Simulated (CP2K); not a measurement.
# GFN2-xTB run of In2H4Cl2 ((H2In-mu-Cl)2)

Aim: the energy difference between two shapes of In2H4Cl2 ((H2In-mu-Cl)2) at GFN2-xTB, from 2 runs. 

The results are computed with CP2K 2026.2.

**1. Starting point**

The species is In2H4Cl2 (8 atoms), meant as a singlet with charge 0. The shape comes from GFN2-xTB, which is rough for such elements, and wasn't checked as a minimum.

Bond lengths: In1–Cl4 2.487 Å, Cl4–In5 2.486 Å, In1–Cl8 2.486 Å, In5–Cl8 2.486 Å, In1–H2 1.684 Å, In1–H3 1.685 Å, In5–H6 1.685 Å, In5–H7 1.684 Å. Some angles: In1–Cl4–In5 95.8°, Cl4–In1–Cl8 84.2°, Cl4–In5–Cl8 84.2°, In1–Cl8–In5 95.8°, H2–In1–Cl4 107.9°, H2–In1–Cl8 108.3°, H3–In1–Cl4 108.1°, H3–In1–Cl8 107.8°, Cl4–In5–H6 108.3°, Cl4–In5–H7 107.9°.

**2. The energy at GFN2-xTB**

Input file job.inp:

```
&GLOBAL
  PROJECT_NAME job
  RUN_TYPE ENERGY
  PRINT_LEVEL MEDIUM
&END GLOBAL

&FORCE_EVAL
  METHOD Quickstep
  &DFT
    # Quickstep
    &QS
      METHOD XTB
      EPS_DEFAULT 1.0E-10
      &XTB
        GFN_TYPE TBLITE
        &TBLITE
          METHOD GFN2
        &END TBLITE
        CHECK_ATOMIC_CHARGES F
      &END XTB
    &END QS
    # cluster boundary conditions
    &POISSON
      PERIODIC NONE
      POISSON_SOLVER ANALYTIC
    &END POISSON
    &SCF
      SCF_GUESS ATOMIC
      EPS_SCF 1.0E-07
      MAX_SCF 150
      ADDED_MOS 8
      &DIAGONALIZATION
        ALGORITHM STANDARD
      &END DIAGONALIZATION
      &MIXING
        METHOD DIRECT_P_MIXING
        ALPHA 0.4
      &END MIXING
    &END SCF
    # extra output
    &PRINT
      &MOMENTS
        PERIODIC F
        REFERENCE COM
        MAX_MOMENT 1
      &END MOMENTS
      &MO ON
        ENERGIES T
        OCCUPATION_NUMBERS T
        NDIGITS 6
        &EACH
          QS_SCF 0
        &END EACH
        ADD_LAST NUMERIC
      &END MO
      &HIRSHFELD OFF
      &END HIRSHFELD
    &END PRINT
  &END DFT
  # structure
  &SUBSYS
    # box in angstrom
    &CELL
      ABC 18.8 20.5 21.2
      PERIODIC NONE
    &END CELL
    &COORD
      In     8.938440    10.912700     8.932050
      H      9.475780    12.477610     8.618830
      H      8.048780     9.845040     7.979410
      Cl    10.818440     9.650480     9.960690
      In     9.856680     9.592440    12.252590
      H     10.734300    10.655760    13.220590
      H      9.324490     8.022390    12.551120
      Cl     7.981560    10.861580    11.226100
    &END COORD
  &END SUBSYS
&END FORCE_EVAL
```

Run with:

```sh
$ OMP_NUM_THREADS=1 cp2k.psmp job.inp > job.out
```

What it wrote (excerpt; [...] marks lines left out):

```text
CP2K| version string:                                       CP2K version 2026.2
[...]
 GLOBAL| Method name                                                        CP2K
[...]
 GLOBAL| Run type                                                         ENERGY
[...]
                             - Atoms:                                          8
[...]
                             - Spherical basis functions:                     40
[...]
 Number of electrons:                                                         24
[...]
  *** SCF run converged in    16 steps ***
[...]
  Fermi energy:                                                -0.25787416100596
[...]
 TB_DIPOLE| Moment [Debye]         -0.00298638       0.00085119      -0.00705556
 TB_DIPOLE| Derivative [a.u.]       0.00000000       0.00000000       0.00000000
[...]
 ENERGY| Total FORCE_EVAL ( QS ) energy [hartree]            -13.684213953666109
[...]
```

It took 0.22 s on 1 thread of Arm Neoverse V2, shared host.

**3. The distorted shape**

Input file job.inp:

```
&GLOBAL
   PROJECT job
   RUN_TYPE ENERGY
   PRINT_LEVEL MEDIUM
&END GLOBAL

&FORCE_EVAL
   METHOD QUICKSTEP
   &DFT
      ! Quickstep
      &QS
         METHOD XTB
         EPS_DEFAULT 1.0E-10
         &XTB
            GFN_TYPE TBLITE
            &TBLITE
               METHOD GFN2
            &END TBLITE
            CHECK_ATOMIC_CHARGES F
         &END XTB
      &END QS
      ! cluster boundary conditions
      &POISSON
         PERIODIC NONE
         POISSON_SOLVER ANALYTIC
      &END POISSON
      ! SCF settings
      &SCF
         SCF_GUESS ATOMIC
         EPS_SCF 1.0E-07
         MAX_SCF 150
         ADDED_MOS 8
         &DIAGONALIZATION
            ALGORITHM STANDARD
         &END DIAGONALIZATION
         &MIXING
            METHOD DIRECT_P_MIXING
            ALPHA 0.4
         &END MIXING
      &END SCF
      ! extra output
      &PRINT
         &MOMENTS
            PERIODIC F
            REFERENCE COM
            MAX_MOMENT 1
         &END MOMENTS
         &MO ON
            ENERGIES T
            OCCUPATION_NUMBERS T
            NDIGITS 6
            &EACH
               QS_SCF 0
            &END EACH
            ADD_LAST NUMERIC
         &END MO
         &HIRSHFELD OFF
         &END HIRSHFELD
      &END PRINT
   &END DFT
   &SUBSYS
      &CELL
         ABC 18.8 20.5 21.2
         PERIODIC NONE
      &END CELL
      &COORD
         In     8.842742    10.907587     9.161480
         H      9.475780    12.477610     8.618830
         H      8.048780     9.845040     7.979410
         Cl    10.818440     9.650480     9.960690
         In     9.856680     9.592440    12.252590
         H     10.734300    10.655760    13.220590
         H      9.324490     8.022390    12.551120
         Cl     7.981560    10.861580    11.226100
      &END COORD
   &END SUBSYS
&END FORCE_EVAL
```

Run with:

```sh
$ OMP_NUM_THREADS=1 cp2k.psmp job.inp > job.out
```

What it wrote (excerpt; [...] marks lines left out):

```text
CP2K| version string:                                       CP2K version 2026.2
[...]
 GLOBAL| Method name                                                        CP2K
[...]
 GLOBAL| Run type                                                         ENERGY
[...]
                             - Atoms:                                          8
[...]
                             - Spherical basis functions:                     40
[...]
 Number of electrons:                                                         24
[...]
  *** SCF run converged in    19 steps ***
[...]
  Fermi energy:                                                -0.26359520325871
[...]
 TB_DIPOLE| Moment [Debye]         -0.28551757      -0.27060639       1.70010842
 TB_DIPOLE| Derivative [a.u.]       0.00000000       0.00000000       0.00000000
[...]
 ENERGY| Total FORCE_EVAL ( QS ) energy [hartree]            -13.673169259747930
[...]
```

It took 0.22 s on 1 thread of Arm Neoverse V2, shared host.

**4. Outcome**

At GFN2-xTB:

```
                                                  quantity         value
                                 first shape: total energy  -13.68421 Eh
    first shape: dipole moment (from atomic charges alone)        0.01 D
                                  first shape: HOMO energy     -11.75 eV
                                  first shape: LUMO energy      -6.12 eV
                                first shape: HOMO–LUMO gap       5.63 eV
                             distorted shape: total energy  -13.67317 Eh
distorted shape: dipole moment (from atomic charges alone)        1.75 D
                              distorted shape: HOMO energy     -11.44 eV
                              distorted shape: LUMO energy      -6.28 eV
                            distorted shape: HOMO–LUMO gap       5.17 eV
                    energy change with the atoms displaced      0.301 eV
```


